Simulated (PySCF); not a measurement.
# C4H7BO: core binding energies at several levels of theory, part 3 of 4

PySCF 2.14.0. Atoms count from 0. Earlier steps stand in the parts before.

### Step 8. Core-electron binding energies: SCAN, X2C

The job: settings as JSON, then the geometry in Å.

```
{"job": {"kind": "xps", "basis": "pcX-1"}, "charge": 0, "multiplicity": 1}
C      0.335628     2.440094     0.273289
C     -0.089855     1.311872     0.102228
B     -0.679495    -0.104068    -0.114873
C     -2.229734    -0.315405    -0.228474
O      0.131687    -1.180753    -0.204203
C      1.532419    -1.147457    -0.106237
H      0.709569     3.437059     0.424040
H     -2.494125    -1.367465    -0.405415
H     -2.648416     0.304033    -1.038669
H     -2.724975     0.026112     0.696343
H      1.911567    -0.124609     0.046916
H      1.968654    -1.560036    -1.028853
H      1.850015    -1.779821     0.737050
```

Level: delta-SCF UKS SCAN, pcX-1 on the ionised atom, pcseg-1 elsewhere, spin-free X2C.

What it wrote:

```text
ground state, core basis on atom 0 (C), 129 functions
  cycle   1  E = -256.52807340  |g| = 6.91e-01
  cycle   2  E = -256.32347287  |g| = 1.17e+00
  cycle   3  E = -256.61184728  |g| = 3.32e-01
  cycle   4  E = -256.63844845  |g| = 8.75e-02
  cycle   5  E = -256.63944906  |g| = 6.07e-02
  cycle   6  E = -256.64038526  |g| = 7.03e-03
  cycle   7  E = -256.64039715  |g| = 2.34e-03
  cycle   8  E = -256.64039815  |g| = 7.72e-04
  cycle   9  E = -256.64039730  |g| = 2.19e-04
  E(ground) = -256.65250741 Eh
hole in C 1s of atom 0
  cycle   1  E = -245.39128476  |g| = 1.50e+00
  cycle   2  E = -243.09100172  |g| = 2.32e+00
  cycle   3  E = -245.65724871  |g| = 7.81e-01
  cycle   4  E = -245.83474253  |g| = 5.58e-01
  cycle   5  E = -245.93192789  |g| = 2.52e-01
  cycle   6  E = -245.96042013  |g| = 6.05e-02
  cycle   7  E = -245.96239480  |g| = 2.75e-02
  cycle   8  E = -245.96284708  |g| = 1.24e-02
  cycle   9  E = -245.96309163  |g| = 6.94e-03
  cycle  10  E = -245.96322096  |g| = 5.13e-03
  cycle  11  E = -245.96327146  |g| = 1.74e-03
  cycle  12  E = -245.96327476  |g| = 9.64e-04
  cycle  13  E = -245.96327514  |g| = 3.24e-04
  E(ion) = -245.97422507 Eh   <S^2> = 0.8486   hole on atom = 1.000   binding energy = 290.571 eV
ground state, core basis on atom 1 (C), 129 functions
  cycle   1  E = -256.63877899  |g| = 6.53e-02
  cycle   2  E = -256.63075279  |g| = 1.84e-01
  cycle   3  E = -256.63977306  |g| = 9.96e-03
  cycle   4  E = -256.63979897  |g| = 4.13e-03
  cycle   5  E = -256.63980238  |g| = 1.70e-03
  cycle   6  E = -256.63980399  |g| = 3.96e-04
  E(ground) = -256.65212392 Eh
hole in C 1s of atom 1
  cycle   1  E = -245.40875234  |g| = 1.50e+00
  cycle   2  E = -244.28708624  |g| = 2.01e+00
  cycle   3  E = -245.68052337  |g| = 8.06e-01
  cycle   4  E = -245.91318516  |g| = 3.36e-01
  cycle   5  E = -245.96597490  |g| = 8.07e-02
  cycle   6  E = -245.96921746  |g| = 5.08e-02
  cycle   7  E = -245.97048131  |g| = 2.23e-02
  cycle   8  E = -245.97091923  |g| = 1.08e-02
  cycle   9  E = -245.97126897  |g| = 6.60e-03
  cycle  10  E = -245.97141031  |g| = 3.73e-03
  cycle  11  E = -245.97142668  |g| = 1.63e-03
  cycle  12  E = -245.97142986  |g| = 6.71e-04
  cycle  13  E = -245.97143094  |g| = 2.92e-04
  E(ion) = -245.98183040 Eh   <S^2> = 0.8593   hole on atom = 1.000   binding energy = 290.353 eV
ground state, core basis on atom 2 (B), 129 functions
  cycle   1  E = -256.63613448  |g| = 4.27e-02
  cycle   2  E = -256.63357990  |g| = 1.04e-01
  cycle   3  E = -256.63645516  |g| = 1.47e-02
  cycle   4  E = -256.63650670  |g| = 6.54e-03
  cycle   5  E = -256.63651911  |g| = 2.14e-03
  cycle   6  E = -256.63651938  |g| = 3.21e-04
  E(ground) = -256.64909715 Eh
hole in B 1s of atom 2
  cycle   1  E = -249.00922672  |g| = 1.18e+00
  cycle   2  E = -247.66250744  |g| = 1.85e+00
  cycle   3  E = -249.17769863  |g| = 6.29e-01
  cycle   4  E = -249.28864360  |g| = 4.70e-01
  cycle   5  E = -249.40260837  |g| = 1.44e-01
  cycle   6  E = -249.41231697  |g| = 4.17e-02
  cycle   7  E = -249.41288212  |g| = 2.87e-02
  cycle   8  E = -249.41323750  |g| = 9.73e-03
  cycle   9  E = -249.41331086  |g| = 4.78e-03
  cycle  10  E = -249.41333409  |g| = 2.62e-03
  cycle  11  E = -249.41334712  |g| = 9.83e-04
  cycle  12  E = -249.41334945  |g| = 2.83e-04
  E(ion) = -249.42641548 Eh   <S^2> = 0.7930   hole on atom = 1.000   binding energy = 196.539 eV
ground state, core basis on atom 3 (C), 129 functions
  cycle   1  E = -256.63797082  |g| = 2.97e-02
  cycle   2  E = -256.63781561  |g| = 3.62e-02
  cycle   3  E = -256.63810697  |g| = 1.06e-02
  cycle   4  E = -256.63811272  |g| = 9.30e-03
  cycle   5  E = -256.63813861  |g| = 1.18e-03
  cycle   6  E = -256.63813846  |g| = 2.97e-04
  E(ground) = -256.64969286 Eh
hole in C 1s of atom 3
  cycle   1  E = -245.43043220  |g| = 1.50e+00
  cycle   2  E = -244.93503515  |g| = 1.66e+00
  cycle   3  E = -245.88436225  |g| = 4.56e-01
  cycle   4  E = -245.84428484  |g| = 4.97e-01
  cycle   5  E = -245.98197364  |g| = 7.70e-02
  cycle   6  E = -245.98392215  |g| = 5.20e-02
  cycle   7  E = -245.98497717  |g| = 1.22e-02
  cycle   8  E = -245.98505323  |g| = 3.56e-03
  cycle   9  E = -245.98506245  |g| = 1.05e-03
  cycle  10  E = -245.98506246  |g| = 4.98e-04
  E(ion) = -245.99537591 Eh   <S^2> = 0.7661   hole on atom = 1.000   binding energy = 289.919 eV
ground state, core basis on atom 4 (O), 129 functions
  cycle   1  E = -256.64038933  |g| = 3.84e-02
  cycle   2  E = -256.64015815  |g| = 4.48e-02
  cycle   3  E = -256.64063879  |g| = 1.13e-02
  cycle   4  E = -256.64064028  |g| = 1.02e-02
  cycle   5  E = -256.64066584  |g| = 2.94e-03
  cycle   6  E = -256.64066791  |g| = 3.94e-04
  E(ground) = -256.64936190 Eh
hole in O 1s of atom 4
  cycle   1  E = -236.02354817  |g| = 2.22e+00
  cycle   2  E = -235.20536983  |g| = 2.32e+00
  cycle   3  E = -236.57221584  |g| = 7.15e-01
  cycle   4  E = -236.52907878  |g| = 7.05e-01
  cycle   5  E = -236.83058857  |g| = 1.46e-01
  cycle   6  E = -236.84164542  |g| = 4.37e-02
  cycle   7  E = -236.84279219  |g| = 8.29e-03
  cycle   8  E = -236.84282530  |g| = 2.87e-03
  cycle   9  E = -236.84282823  |g| = 1.27e-03
  cycle  10  E = -236.84283010  |g| = 5.23e-04
  cycle  11  E = -236.84282980  |g| = 2.21e-04
  E(ion) = -236.85311977 Eh   <S^2> = 0.7616   hole on atom = 1.000   binding energy = 538.683 eV
ground state, core basis on atom 5 (C), 129 functions
  cycle   1  E = -256.63761468  |g| = 3.82e-02
  cycle   2  E = -256.63709899  |g| = 6.04e-02
  cycle   3  E = -256.63788388  |g| = 1.04e-02
  cycle   4  E = -256.63790008  |g| = 4.95e-03
  cycle   5  E = -256.63790502  |g| = 1.12e-03
  cycle   6  E = -256.63790451  |g| = 5.35e-04
  cycle   7  E = -256.63790457  |g| = 7.09e-05
  E(ground) = -256.64891279 Eh
hole in C 1s of atom 5
  cycle   1  E = -245.34664128  |g| = 1.49e+00
  cycle   2  E = -243.20734267  |g| = 2.36e+00
  cycle   3  E = -245.45152698  |g| = 9.55e-01
  cycle   4  E = -245.80051169  |g| = 4.89e-01
  cycle   5  E = -245.87353046  |g| = 1.98e-01
  cycle   6  E = -245.87677298  |g| = 1.79e-01
  cycle   7  E = -245.89422033  |g| = 2.31e-02
  cycle   8  E = -245.89450745  |g| = 5.19e-03
  cycle   9  E = -245.89452998  |g| = 2.50e-03
  cycle  10  E = -245.89453647  |g| = 1.45e-03
  cycle  11  E = -245.89453822  |g| = 5.90e-04
  cycle  12  E = -245.89453836  |g| = 2.77e-04
  E(ion) = -245.90504845 Eh   <S^2> = 0.7724   hole on atom = 1.000   binding energy = 292.355 eV
```

Run time: 35 s. Hardware: 1 thread of Arm Neoverse V1, shared host; peak memory 0.57 GiB.

The holes in one table. −ε is the ground-state orbital energy:

| hole | stands for | environment | ΔSCF (eV) | −ε (eV) | ⟨S²⟩ |
| --- | --- | --- | --- | --- | --- |
| C1s on C0 | C0 | terminal alkyne carbon | 290.57 | 273.7 | 0.849 |
| C1s on C1 | C1 | alkyne carbon | 290.35 (doubtful) | 273.2 | 0.859 |
| B1s on B2 | B2 | boron bonded to 2 C, O | 196.54 | 180.6 | 0.793 |
| C1s on C3 | C3 | methyl carbon bonded to B | 289.92 | 272.6 | 0.766 |
| O1s on O4 | O4 | oxygen bonded to C, B | 538.68 | 517.0 | 0.762 |
| C1s on C5 | C5 | methyl carbon bonded to O | 292.36 | 274.9 | 0.772 |

Doubtful: the ion did not converge, its hole moved, or its ⟨S²⟩ is well above 0.75. Rows just under that mark are hardly safer.

### Step 9. Core-electron binding energies: SCAN, X2C

The job, as its differences from that of step 8:

```diff
@@ -1,2 +1,2 @@
-{"job": {"kind": "xps", "basis": "pcX-1"}, "charge": 0, "multiplicity": 1}
+{"job": {"kind": "xps", "basis": "def2-TZVP"}, "charge": 0, "multiplicity": 1}
 C      0.335628     2.440094     0.273289
```

Method: delta-SCF UKS SCAN, def2-TZVP on the ionised atom, pcseg-1 elsewhere, spin-free X2C.

What it wrote:

```text
ground state, core basis on atom 0 (C), 136 functions
  cycle   1  E = -256.54423992  |g| = 6.95e-01
  cycle   2  E = -256.33949501  |g| = 1.17e+00
  cycle   3  E = -256.63102547  |g| = 3.31e-01
  cycle   4  E = -256.65742597  |g| = 8.62e-02
  cycle   5  E = -256.65836713  |g| = 6.08e-02
  cycle   6  E = -256.65931391  |g| = 6.39e-03
  cycle   7  E = -256.65932507  |g| = 1.96e-03
  cycle   8  E = -256.65932557  |g| = 6.95e-04
  cycle   9  E = -256.65932580  |g| = 1.95e-04
  E(ground) = -256.67200555 Eh
hole in C 1s of atom 0
  cycle   1  E = -245.40936948  |g| = 1.46e+00
  cycle   2  E = -243.07374165  |g| = 2.20e+00
  cycle   3  E = -245.62122929  |g| = 8.22e-01
  cycle   4  E = -245.86861682  |g| = 4.87e-01
  cycle   5  E = -245.93252096  |g| = 2.70e-01
  cycle   6  E = -245.96508039  |g| = 6.68e-02
  cycle   7  E = -245.96751069  |g| = 2.91e-02
  cycle   8  E = -245.96801674  |g| = 1.16e-02
  cycle   9  E = -245.96827778  |g| = 7.31e-03
  cycle  10  E = -245.96842962  |g| = 5.46e-03
  cycle  11  E = -245.96849989  |g| = 2.23e-03
  cycle  12  E = -245.96850637  |g| = 1.18e-03
  cycle  13  E = -245.96850680  |g| = 5.45e-04
  cycle  14  E = -245.96850778  |g| = 1.46e-04
  E(ion) = -245.97969394 Eh   <S^2> = 0.8466   hole on atom = 1.000   binding energy = 290.953 eV
ground state, core basis on atom 1 (C), 136 functions
  cycle   1  E = -256.65921418  |g| = 4.00e-02
  cycle   2  E = -256.65608556  |g| = 1.15e-01
  cycle   3  E = -256.65961595  |g| = 6.93e-03
  cycle   4  E = -256.65962977  |g| = 1.68e-03
  cycle   5  E = -256.65962945  |g| = 8.53e-04
  cycle   6  E = -256.65962961  |g| = 2.87e-04
  E(ground) = -256.67242909 Eh
hole in C 1s of atom 1
  cycle   1  E = -245.42788718  |g| = 1.47e+00
  cycle   2  E = -244.29225869  |g| = 1.88e+00
  cycle   3  E = -245.63838084  |g| = 8.59e-01
  cycle   4  E = -245.93242981  |g| = 2.87e-01
  cycle   5  E = -245.97039988  |g| = 9.25e-02
  cycle   6  E = -245.97407314  |g| = 6.69e-02
  cycle   7  E = -245.97615644  |g| = 2.18e-02
  cycle   8  E = -245.97659194  |g| = 1.05e-02
  cycle   9  E = -245.97695327  |g| = 6.70e-03
  cycle  10  E = -245.97713925  |g| = 3.77e-03
  cycle  11  E = -245.97716226  |g| = 1.92e-03
  cycle  12  E = -245.97716593  |g| = 9.15e-04
  cycle  13  E = -245.97716769  |g| = 4.79e-04
  E(ion) = -245.98776093 Eh   <S^2> = 0.8563   hole on atom = 1.000   binding energy = 290.745 eV
ground state, core basis on atom 2 (B), 136 functions
  cycle   1  E = -256.65361624  |g| = 4.25e-02
  cycle   2  E = -256.65136798  |g| = 9.91e-02
  cycle   3  E = -256.65393219  |g| = 1.88e-02
  cycle   4  E = -256.65402328  |g| = 5.46e-03
  cycle   5  E = -256.65402758  |g| = 2.44e-03
  cycle   6  E = -256.65402905  |g| = 2.61e-04
  E(ground) = -256.66658942 Eh
hole in B 1s of atom 2
  cycle   1  E = -249.02583530  |g| = 1.16e+00
  cycle   2  E = -247.70820646  |g| = 1.76e+00
  cycle   3  E = -249.15060991  |g| = 6.73e-01
  cycle   4  E = -249.31060516  |g| = 4.46e-01
  cycle   5  E = -249.40961300  |g| = 1.40e-01
  cycle   6  E = -249.41917951  |g| = 3.96e-02
  cycle   7  E = -249.41976420  |g| = 2.41e-02
  cycle   8  E = -249.42002096  |g| = 8.13e-03
  cycle   9  E = -249.42008004  |g| = 4.09e-03
  cycle  10  E = -249.42010343  |g| = 2.26e-03
  cycle  11  E = -249.42011284  |g| = 9.52e-04
  cycle  12  E = -249.42011450  |g| = 2.77e-04
  E(ion) = -249.43372102 Eh   <S^2> = 0.7850   hole on atom = 1.000   binding energy = 196.816 eV
ground state, core basis on atom 3 (C), 136 functions
  cycle   1  E = -256.65519515  |g| = 2.01e-02
  cycle   2  E = -256.65506137  |g| = 3.15e-02
  cycle   3  E = -256.65526595  |g| = 5.47e-03
  cycle   4  E = -256.65526892  |g| = 2.96e-03
  cycle   5  E = -256.65527140  |g| = 9.47e-04
  cycle   6  E = -256.65527172  |g| = 3.22e-04
  E(ground) = -256.66722956 Eh
hole in C 1s of atom 3
  cycle   1  E = -245.44592889  |g| = 1.46e+00
  cycle   2  E = -244.97894380  |g| = 1.53e+00
  cycle   3  E = -245.86268370  |g| = 4.99e-01
  cycle   4  E = -245.85250711  |g| = 4.90e-01
  cycle   5  E = -245.98487947  |g| = 7.57e-02
  cycle   6  E = -245.98704485  |g| = 4.39e-02
  cycle   7  E = -245.98777498  |g| = 1.27e-02
  cycle   8  E = -245.98785710  |g| = 3.48e-03
  cycle   9  E = -245.98786693  |g| = 1.10e-03
  cycle  10  E = -245.98786821  |g| = 4.95e-04
  E(ion) = -245.99827093 Eh   <S^2> = 0.7651   hole on atom = 1.000   binding energy = 290.317 eV
ground state, core basis on atom 4 (O), 136 functions
  cycle   1  E = -256.68247195  |g| = 5.19e-02
  cycle   2  E = -256.68088741  |g| = 1.05e-01
  cycle   3  E = -256.68292679  |g| = 1.01e-02
  cycle   4  E = -256.68293699  |g| = 7.31e-03
  cycle   5  E = -256.68295266  |g| = 2.19e-03
  cycle   6  E = -256.68295316  |g| = 4.29e-04
  E(ground) = -256.69220441 Eh
hole in O 1s of atom 4
  cycle   1  E = -236.06203911  |g| = 2.14e+00
  cycle   2  E = -235.28568760  |g| = 2.12e+00
  cycle   3  E = -236.55733549  |g| = 7.63e-01
  cycle   4  E = -236.57777101  |g| = 6.86e-01
  cycle   5  E = -236.85290050  |g| = 1.51e-01
  cycle   6  E = -236.86493825  |g| = 4.19e-02
  cycle   7  E = -236.86598177  |g| = 7.93e-03
  cycle   8  E = -236.86601417  |g| = 2.83e-03
  cycle   9  E = -236.86601730  |g| = 1.30e-03
  cycle  10  E = -236.86601811  |g| = 5.38e-04
  cycle  11  E = -236.86601823  |g| = 2.25e-04
  E(ion) = -236.87664217 Eh   <S^2> = 0.7614   hole on atom = 1.000   binding energy = 539.209 eV
ground state, core basis on atom 5 (C), 136 functions
  cycle   1  E = -256.65673404  |g| = 8.58e-02
  cycle   2  E = -256.65236545  |g| = 1.73e-01
  cycle   3  E = -256.65806440  |g| = 4.97e-03
  cycle   4  E = -256.65806727  |g| = 3.12e-03
  cycle   5  E = -256.65807099  |g| = 2.07e-03
  cycle   6  E = -256.65806974  |g| = 3.45e-04
  E(ground) = -256.66945909 Eh
hole in C 1s of atom 5
  cycle   1  E = -245.36663354  |g| = 1.46e+00
  cycle   2  E = -243.25551642  |g| = 2.22e+00
  cycle   3  E = -245.40514159  |g| = 1.00e+00
  cycle   4  E = -245.80695070  |g| = 4.88e-01
  cycle   5  E = -245.88221425  |g| = 1.91e-01
  cycle   6  E = -245.88386163  |g| = 1.80e-01
  cycle   7  E = -245.90140425  |g| = 2.54e-02
  cycle   8  E = -245.90176117  |g| = 5.33e-03
  cycle   9  E = -245.90178832  |g| = 2.70e-03
  cycle  10  E = -245.90179492  |g| = 1.55e-03
  cycle  11  E = -245.90179702  |g| = 6.23e-04
  cycle  12  E = -245.90179682  |g| = 2.66e-04
  E(ion) = -245.91242980 Eh   <S^2> = 0.7715   hole on atom = 1.000   binding energy = 292.714 eV
```

It took 39 s on 1 thread of Arm Neoverse V1, shared host; peak memory 0.57 GiB.

Binding energies by hole, beside the orbital energy of the ground state; the difference holds orbital relaxation and, for a density functional, its self-interaction error:

| hole | stands for | environment | ΔSCF (eV) | −ε (eV) | ⟨S²⟩ |
| --- | --- | --- | --- | --- | --- |
| C1s on C0 | C0 | terminal alkyne carbon | 290.95 | 273.7 | 0.847 |
| C1s on C1 | C1 | alkyne carbon | 290.74 (doubtful) | 273.2 | 0.856 |
| B1s on B2 | B2 | boron bonded to 2 C, O | 196.82 | 180.6 | 0.785 |
| C1s on C3 | C3 | methyl carbon bonded to B | 290.32 | 272.6 | 0.765 |
| O1s on O4 | O4 | oxygen bonded to C, B | 539.21 | 517.1 | 0.761 |
| C1s on C5 | C5 | methyl carbon bonded to O | 292.71 | 274.9 | 0.772 |

Doubtful: the ion did not converge, its hole moved, or its ⟨S²⟩ is well above 0.75. Rows just under that mark are hardly safer.

(Part 3 of 4 ends here.)
